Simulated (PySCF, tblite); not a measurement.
# C8H11 radical: geometry, infrared bands and EPR parameters

Wanted: the infrared bands and EPR parameters of C8H11 radical (`[CH2][C@H](C)C1=CC=CC1`), by calculation.

Programs: tblite 0.8.0 and PySCF 2.14.0, with density-fitted response routines of our own. Each step states its level of theory. These are calculated values for one molecule in the gas phase, unless marked as measured. Atoms count from 0, in the outputs and in this text.

## 1. The molecule as given

19 atoms, charge 0, multiplicity 2; geometry from: force field or distance geometry start.

Bonds of the start (Å): C0–C1 1.53, C1–C2 1.50, C1–C3 1.49, C3–C4 1.32, C4–C5 1.45, C5–C6 1.33, C6–C7 1.48, C7–C3 1.50, C0–H8 1.13, C0–H9 1.12, C1–H10 1.09, C2–H11 1.12, C2–H12 1.08, C2–H13 1.11, C4–H14 1.08, C5–H15 1.07, C6–H16 1.09, C7–H17 1.11, C7–H18 1.12.

## 2. Optimising the geometry with GFN2-xTB

What the job is given:

```
{"job": {"kind": "relax", "xc": "GFN2-xTB", "basis": "xTB"}, "charge": 0, "multiplicity": 2}
C     -1.804100     0.143400     1.322500
C     -1.146800     0.580800     0.008500
C     -1.909600    -0.031100    -1.122800
C      0.288700     0.187100    -0.020500
C      0.866400    -0.606300    -0.901200
C      2.276700    -0.733300    -0.567100
C      2.511200    -0.018100     0.525100
C      1.275200     0.646200     1.011000
H     -1.198900    -0.740800     1.669900
H     -2.843500    -0.215700     1.117800
H     -1.199800     1.673400    -0.012400
H     -2.206800    -1.072800    -0.827900
H     -1.332000    -0.083300    -2.034300
H     -2.860800     0.522300    -1.271700
H      0.422100    -1.081800    -1.759600
H      2.982000    -1.313600    -1.116100
H      3.502200     0.039200     0.981300
H      0.995800     0.353600     2.042200
H      1.372000     1.759900     0.947600
```

The run is started by

```console
OMP_NUM_THREADS=1 python probes_run.py task.json out
```

This one command runs all jobs of the session in turn.

What it wrote:

```text
step      E/eV     max force
  0    -614.65477    3.006
  1    -614.90130    1.652
  2    -614.99838    0.895
  3    -615.05716    0.801
  4    -615.11532    0.446
  5    -615.13913    0.432
  6    -615.16370    0.443
  7    -615.19331    0.572
  8    -615.21911    0.420
  9    -615.23888    0.353
 10    -615.25461    0.339
 11    -615.26778    0.294
 12    -615.27831    0.203
 13    -615.28606    0.157
 14    -615.29293    0.195
 15    -615.29997    0.238
 16    -615.30598    0.165
 17    -615.31059    0.178
 18    -615.31480    0.168
 19    -615.31955    0.214
 20    -615.32446    0.177
 21    -615.32842    0.139
 22    -615.33107    0.131
 23    -615.33308    0.104
 24    -615.33519    0.158
 25    -615.33749    0.112
 26    -615.33982    0.088
 27    -615.34097    0.083
 28    -615.34199    0.075
 29    -615.34311    0.067
 30    -615.34419    0.065
 31    -615.34513    0.064
 32    -615.34604    0.072
 33    -615.34714    0.080
 34    -615.34853    0.084
 35    -615.35012    0.084
 36    -615.35164    0.069
 37    -615.35287    0.066
 38    -615.35380    0.065
 39    -615.35452    0.056
 40    -615.35512    0.049
 41    -615.35562    0.045
 42    -615.35605    0.043
 43    -615.35638    0.039
 44    -615.35664    0.045
 45    -615.35688    0.041
 46    -615.35713    0.037
 47    -615.35742    0.038
 48    -615.35761    0.038
 49    -615.35785    0.038
 50    -615.35807    0.038
 51    -615.35829    0.032
 52    -615.35847    0.029
 53    -615.35864    0.028
 54    -615.35880    0.034
 55    -615.35900    0.033
 56    -615.35922    0.035
 57    -615.35947    0.034
 58    -615.35979    0.054
 59    -615.36017    0.058
 60    -615.36058    0.047
 61    -615.36093    0.043
 62    -615.36120    0.044
 63    -615.36141    0.048
 64    -615.36161    0.033
 65    -615.36179    0.032
 66    -615.36193    0.040
 67    -615.36215    0.041
 68    -615.36245    0.047
 69    -615.36278    0.035
 70    -615.36303    0.035
 71    -615.36323    0.037
 72    -615.36351    0.046
 73    -615.36394    0.049
 74    -615.36466    0.053
 75    -615.36519    0.057
 76    -615.36578    0.078
 77    -615.36605    0.068
 78    -615.36653    0.096
 79    -615.36683    0.072
 80    -615.36716    0.040
 81    -615.36768    0.045
 82    -615.36813    0.037
 83    -615.36846    0.091
 84    -615.36891    0.050
 85    -615.36936    0.061
 86    -615.37035    0.126
 87    -615.37057    0.062
 88    -615.37108    0.051
 89    -615.37144    0.165
 90    -615.37189    0.064
 91    -615.37225    0.040
 92    -615.37307    0.190
 93    -615.37373    0.049
 94    -615.37436    0.057
 95    -615.36642    0.758
 96    -615.37572    0.084
 97    -615.37663    0.075
 98    -615.37118    0.649
 99    -615.37868    0.057
100    -615.38000    0.063
101    -615.37078    0.951
102    -615.38235    0.083
103    -615.38382    0.114
104    -615.37568    0.982
105    -615.38689    0.126
106    -615.38845    0.154
107    -615.38840    0.658
108    -615.39220    0.177
109    -615.39356    0.180
110    -615.39660    0.464
111    -615.39906    0.124
112    -615.40035    0.084
113    -615.40170    0.172
114    -615.40229    0.094
115    -615.40323    0.064
116    -615.40436    0.059
117    -615.40536    0.065
118    -615.40593    0.072
119    -615.40634    0.095
120    -615.40673    0.074
121    -615.40719    0.059
122    -615.40807    0.045
123    -615.40887    0.064
124    -615.40962    0.070
125    -615.41036    0.080
126    -615.41175    0.095
127    -615.41314    0.115
128    -615.41454    0.105
129    -615.41556    0.135
130    -615.41684    0.087
131    -615.41807    0.111
132    -615.41920    0.132
133    -615.42036    0.108
134    -615.42102    0.096
135    -615.42179    0.071
136    -615.42273    0.058
137    -615.42378    0.064
138    -615.42446    0.060
139    -615.42514    0.069
140    -615.42556    0.065
141    -615.42599    0.051
142    -615.42624    0.059
143    -615.42689    0.067
144    -615.42758    0.091
145    -615.42844    0.090
146    -615.42928    0.114
147    -615.43027    0.092
148    -615.43184    0.101
149    -615.43478    0.131
150    -615.44023    0.215
151    -615.44695    0.326
152    -615.44938    0.635
153    -615.47546    0.515
154    -615.51816    1.327
155    -615.57070    2.366
156    -615.68760    2.164
157    -615.93791    2.547
158    -616.11134    0.992
159    -616.13856    2.225
160    -616.10441    1.904
161    -616.27137    0.854
162    -616.30642    0.930
163    -616.34175    0.754
164    -616.37963    0.742
165    -616.40425    0.432
166    -616.42012    0.198
167    -616.42732    0.209
168    -616.43312    0.241
169    -616.43658    0.112
170    -616.43856    0.082
171    -616.43993    0.102
172    -616.44097    0.083
173    -616.44175    0.047
174    -616.44225    0.042
175    -616.44262    0.044
176    -616.44288    0.035
177    -616.44304    0.027
178    -616.44316    0.028
179    -616.44331    0.034
180    -616.44352    0.036
181    -616.44374    0.031
182    -616.44394    0.039
183    -616.44415    0.044
184    -616.44439    0.040
185    -616.44468    0.042
186    -616.44495    0.041
187    -616.44518    0.037
188    -616.44540    0.034
189    -616.44563    0.033
190    -616.44579    0.033
191    -616.44588    0.028
192    -616.44592    0.021
193    -616.44595    0.012
194    -616.44597    0.009
```

Along the way: (not every step is listed)

```tsv
step	energy from step 0 (eV)	largest force (eV/Å)
0	0.0000	3.0060
1	-0.2465	1.6521
2	-0.3436	0.8946
3	-0.4024	0.8006
4	-0.4606	0.4462
5	-0.4844	0.4319
6	-0.5089	0.4430
7	-0.5385	0.5723
8	-0.5643	0.4203
26	-0.6851	0.0876
44	-0.7019	0.0448
62	-0.7064	0.0439
80	-0.7124	0.0396
98	-0.7164	0.6486
116	-0.7496	0.0589
134	-0.7663	0.0961
152	-0.7946	0.6347
170	-1.7838	0.0818
188	-1.7906	0.0343
189	-1.7909	0.0330
190	-1.7910	0.0332
191	-1.7911	0.0281
192	-1.7912	0.0207
193	-1.7912	0.0119
194	-1.7912	0.0085
```

Close pairs (by a distance rule), those that changed most:

```tsv
bond	before (Å)	after (Å)	change (Å)
C0–C3	2.487	1.518	-0.969
C3–C4	1.319	1.461	+0.142
C4–C5	1.455	1.385	-0.070
C0–H8	1.126	1.080	-0.047
C5–C6	1.326	1.371	+0.045
C0–C1	1.533	1.492	-0.041
C0–H9	1.119	1.080	-0.039
C2–H11	1.123	1.086	-0.037
```

The final coordinates are the input of the step that follows.

## 3. Vibrational analysis with GFN2-xTB

What the job is given:

```
{"job": {"kind": "ir", "xc": "GFN2-xTB", "basis": "xTB"}, "charge": 0, "multiplicity": 2}
C     -1.240617    -0.356525     1.053725
C     -1.264595     0.586650    -0.101959
C     -1.934075     0.203630    -1.395954
C      0.052518    -0.046667     0.321544
C      0.753980    -1.048443    -0.478015
C      2.121648    -0.864601    -0.363689
C      2.406916     0.191729     0.463184
C      1.141949     0.798408     0.974583
H     -1.665002    -1.339529     0.914449
H     -1.357931     0.035782     2.052784
H     -1.359047     1.640467     0.137352
H     -1.908020    -0.872191    -1.543235
H     -1.436697     0.680002    -2.239329
H     -2.975535     0.522703    -1.386745
H      0.263992    -1.812333    -1.050945
H      2.859000    -1.473612    -0.858730
H      3.381216     0.555381     0.730775
H      1.089636     0.754355     2.067648
H      1.060861     1.854044     0.695096
```

What it wrote:

```text
mode    cm-1     km/mol
  1     100.3      0.06
  2     150.9      0.03
  3     187.0      0.13
  4     219.9      0.25
  5     340.0      2.40
  6     393.9      3.04
  7     422.3      0.02
  8     513.5      0.30
  9     533.7      0.24
 10     637.2     22.86
 11     686.6      2.31
 12     769.6      1.54
 13     786.9      1.07
 14     833.4      0.11
 15     873.6      0.36
 16     885.5      4.32
 17     911.1      5.39
 18     941.3      7.49
 19     967.9     11.80
 20    1010.6      6.01
 21    1032.4      5.77
 22    1045.5      2.48
 23    1081.6      0.61
 24    1094.0     11.68
 25    1103.6     12.28
 26    1118.1      0.55
 27    1137.3     17.00
 28    1171.8      5.73
 29    1225.9      1.36
 30    1240.9      0.83
 31    1267.9      6.16
 32    1329.7      0.99
 33    1391.3      0.80
 34    1396.7      2.37
 35    1414.6      4.03
 36    1444.9     10.44
 37    1464.2      3.53
 38    1473.7      4.43
 39    1492.7      2.68
 40    1497.0      1.81
 41    2900.1     31.78
 42    2936.0     41.13
 43    3011.0     36.59
 44    3020.2     19.71
 45    3026.0     43.62
 46    3053.4     28.90
 47    3080.2     29.43
 48    3094.9     31.66
 49    3111.8     35.24
 50    3139.6     48.57
 51    3149.1     32.71
```

Which atoms move in the most intense modes:

```tsv
cm⁻¹	km/mol	atoms
2900	31.8	H17 49 %, H18 43 %
2936	41.1	H18 51 %, H17 45 %
3011	36.6	H13 73 %, H12 17 %
3026	43.6	H10 64 %, H12 17 %, H13 11 %
3095	31.7	H8 62 %, H9 26 %
3112	35.2	H15 86 %
3140	48.6	H16 77 %, H14 13 %
3149	32.7	H14 77 %, H16 11 %
```

The optimised geometry no longer has the bonds of the starting formula, so what follows describes that rearranged structure.

## 4. g tensor and hyperfine couplings: B3LYP/pcH-1

Settings changed since step 3:

```diff
@@ -1,2 +1,2 @@
-{"job": {"kind": "ir", "xc": "GFN2-xTB", "basis": "xTB"}, "charge": 0, "multiplicity": 2}
+{"job": {"kind": "epr", "basis": "pcH-1"}, "charge": 0, "multiplicity": 2}
 C     -1.240617    -0.356525     1.053725
```

Level: UKS B3LYP, pcH-1 on C H, non-relativistic, mean-field spin-orbit, GIAO.

What it wrote:

```text
UKS, coarse grid
  cycle   1  E = -311.34499649  |g| = 3.49e-01
  cycle   2  E = -311.32790427  |g| = 4.04e-01
  cycle   3  E = -311.41405428  |g| = 3.71e-02
  cycle   4  E = -311.41439936  |g| = 3.28e-02
  cycle   5  E = -311.41495648  |g| = 8.25e-03
  cycle   6  E = -311.41500935  |g| = 4.92e-03
  cycle   7  E = -311.41503062  |g| = 2.06e-03
  cycle   8  E = -311.41503458  |g| = 5.59e-04
UKS, final grid
  cycle   1  E = -311.41505474  |g| = 7.28e-04
  cycle   2  E = -311.41505442  |g| = 1.09e-03
  cycle   3  E = -311.41505502  |g| = 1.02e-04
  cycle   4  E = -311.41505502  |g| = 3.73e-05
  cycle   5  E = -311.41505502  |g| = 2.16e-05
E = -311.41505502 Eh   <S^2> = 0.7729 (exact 0.7500)
g shifts (ppm)      1          2          3
  rmc          -149       -149       -149
  gc             10         27         23
  oz_so         -63        569        929
  total        -202        448        803
hyperfine (MHz)  atom isotope    a_iso     a_fc   dipolar eigenvalues
    0   13C      37.35      37.35     -5.56     -5.49     11.05
    1   13C      33.65      33.65     -5.73     -5.66     11.39
    2   13C      -1.85      -1.85     -0.61     -0.20      0.81
    3   13C     -23.14     -23.14     -0.74     -0.61      1.35
    4   13C      51.98      51.98    -49.35    -47.87     97.21
    5   13C     -44.15     -44.15    -26.53     11.83     14.70
    6   13C      51.86      51.86    -48.59    -46.91     95.50
    7   13C     -19.59     -19.59     -0.52      0.24      0.28
    8    1H      -3.11      -3.11     -3.84     -1.09      4.93
    9    1H       2.89       2.89     -3.34     -0.93      4.27
   10    1H       1.96       1.96     -3.41     -0.86      4.26
   11    1H      -0.11      -0.11     -1.98     -1.53      3.52
   12    1H      -0.09      -0.09     -1.67     -1.18      2.85
   13    1H       1.29       1.29     -1.10     -0.63      1.73
   14    1H     -40.58     -40.58    -24.13      0.14     23.99
   15    1H      10.25      10.25     -4.52     -0.62      5.14
   16    1H     -39.79     -39.79    -23.73     -0.10     23.84
   17    1H      71.12      71.12     -3.49     -1.59      5.08
   18    1H      68.69      68.69     -3.56     -1.52      5.08
```

Run time: 84 s. Hardware: 1 thread of Arm Neoverse V2, shared host; peak memory 0.97 GiB.

Principal g values 2.00212, 2.00277, 2.00312; g(iso) = 2.00267, against 2.00232 for a free electron.

Hyperfine couplings, nucleus by nucleus at this fixed geometry (no averaging over rotations):

```tsv
nuclei	isotope	a(iso) (MHz)	a(iso) (G, at g = 2.0023)	largest dipolar term (MHz)
H17	1H	71.1	25.4	5.1
H18	1H	68.7	24.5	5.1
C4	13C	52.0	18.5	97.2
C6	13C	51.9	18.5	95.5
C5	13C	-44.1	-15.8	-26.5
H14	1H	-40.6	-14.5	-24.1
H16	1H	-39.8	-14.2	23.8
C0	13C	37.4	13.3	11.1
C1	13C	33.6	12.0	11.4
C3	13C	-23.1	-8.3	1.3
C7	13C	-19.6	-7.0	-0.5
H15	1H	10.2	3.7	5.1
H8	1H	-3.1	-1.1	4.9
H9	1H	2.9	1.0	4.3
```

Mulliken spin populations:

C0 0.05; C1 0.05; C2 0.00; C3 -0.07; C4 0.63; C5 -0.24; C6 0.61; C7 -0.05; H8 0.00; H9 0.00; H10 0.00; H11 0.00; H12 0.00; H13 0.00; H14 -0.03; H15 0.01; H16 -0.03; H17 0.03; H18 0.03

Orbitals, density, ELF and potential are computed afterwards from the orbital file.

ELF in a plane through or near 6 of the atoms.

Values, 10 rows by 14 columns:
```
0.00 0.00 0.00 0.00 0.00 0.00 0.00 0.00 0.00 0.00 0.00 0.00 0.00 0.00
0.00 0.00 0.00 0.00 0.02 0.00 0.00 0.00 0.00 0.00 0.00 0.00 0.00 0.00
0.00 0.00 0.00 0.45 0.76 0.11 0.12 0.08 0.00 0.04 0.03 0.00 0.00 0.00
0.00 0.00 0.00 0.07 0.63 0.60 0.65 0.27 0.04 0.52 0.32 0.04 0.00 0.00
0.00 0.00 0.18 0.31 0.84 0.50 0.35 0.19 0.16 0.25 0.67 0.90 0.11 0.00
0.00 0.02 0.98 1.00 0.26 0.68 0.57 0.82 0.35 0.84 0.87 0.99 0.24 0.00
0.00 0.00 0.41 0.46 0.26 0.34 0.58 0.09 0.94 0.74 0.02 0.07 0.00 0.00
0.00 0.00 0.00 0.00 0.13 0.36 0.17 0.01 0.47 0.32 0.01 0.00 0.00 0.00
0.00 0.00 0.00 0.00 0.01 0.03 0.01 0.00 0.00 0.00 0.00 0.00 0.00 0.00
0.00 0.00 0.00 0.00 0.00 0.00 0.00 0.00 0.00 0.00 0.00 0.00 0.00 0.00
```
The map spans 12.1 Å across and 9.4 Å up, centred on the molecule. Atoms in the plane (x, y in Å): C1 (1.3, -0.5), C2 (2.2, 0.6), C6 (-2.4, 0.0), C7 (-1.3, -1.0), H13 (3.3, 0.2), H16 (-3.4, -0.2).

On the surface of density 0.002 e/bohr³ the electrostatic potential runs from -0.74 V near C5 to 0.74 V near H14.

The spin density lies nearest to C4, C6 about 32 % each; C5 9 % (beta excess).

## 5. What came out

| quantity | value |
| --- | --- |
| strongest single infrared mode (GFN2-xTB) | 3140 cm⁻¹, 49 km/mol |
| zero-point energy (GFN2-xTB) | 101.7 kcal/mol |
| g(iso) (B3LYP) | 2.00267 |
| ⟨S²⟩ | 0.773 (exact 0.75) |
| largest a(iso) | 1H on H17, 71.1 MHz |
| potential on the surface of density 0.002 e/bohr³, 1st and 99th percentile | -0.74 V and 0.74 V |

Relaxing lowered the energy by 1.791 eV in 194 steps; the close pair that moved most is C0–C3, from 2.487 to 1.518 Å. The frame itself reshapes: C0···C3 goes from 2.49 to 1.52 Å. No mode is imaginary among the 51: a minimum at this level. The strongest single mode, at 3140 cm⁻¹, moves mainly H16. GFN2-xTB is a fitted tight-binding method: band positions and strengths are rough. Its intensities can rank the bands wrongly. The structure rearranged or came apart on optimisation; the results belong to the end geometry, not to the formula as drawn. The largest spin populations lie on C4 (0.63 e), C6 (0.61 e). The isotropic g lies 0.3 ppt above the free-electron value. The conformer search found further structures of the same energy, which may be mirror or relabelled copies of this one.
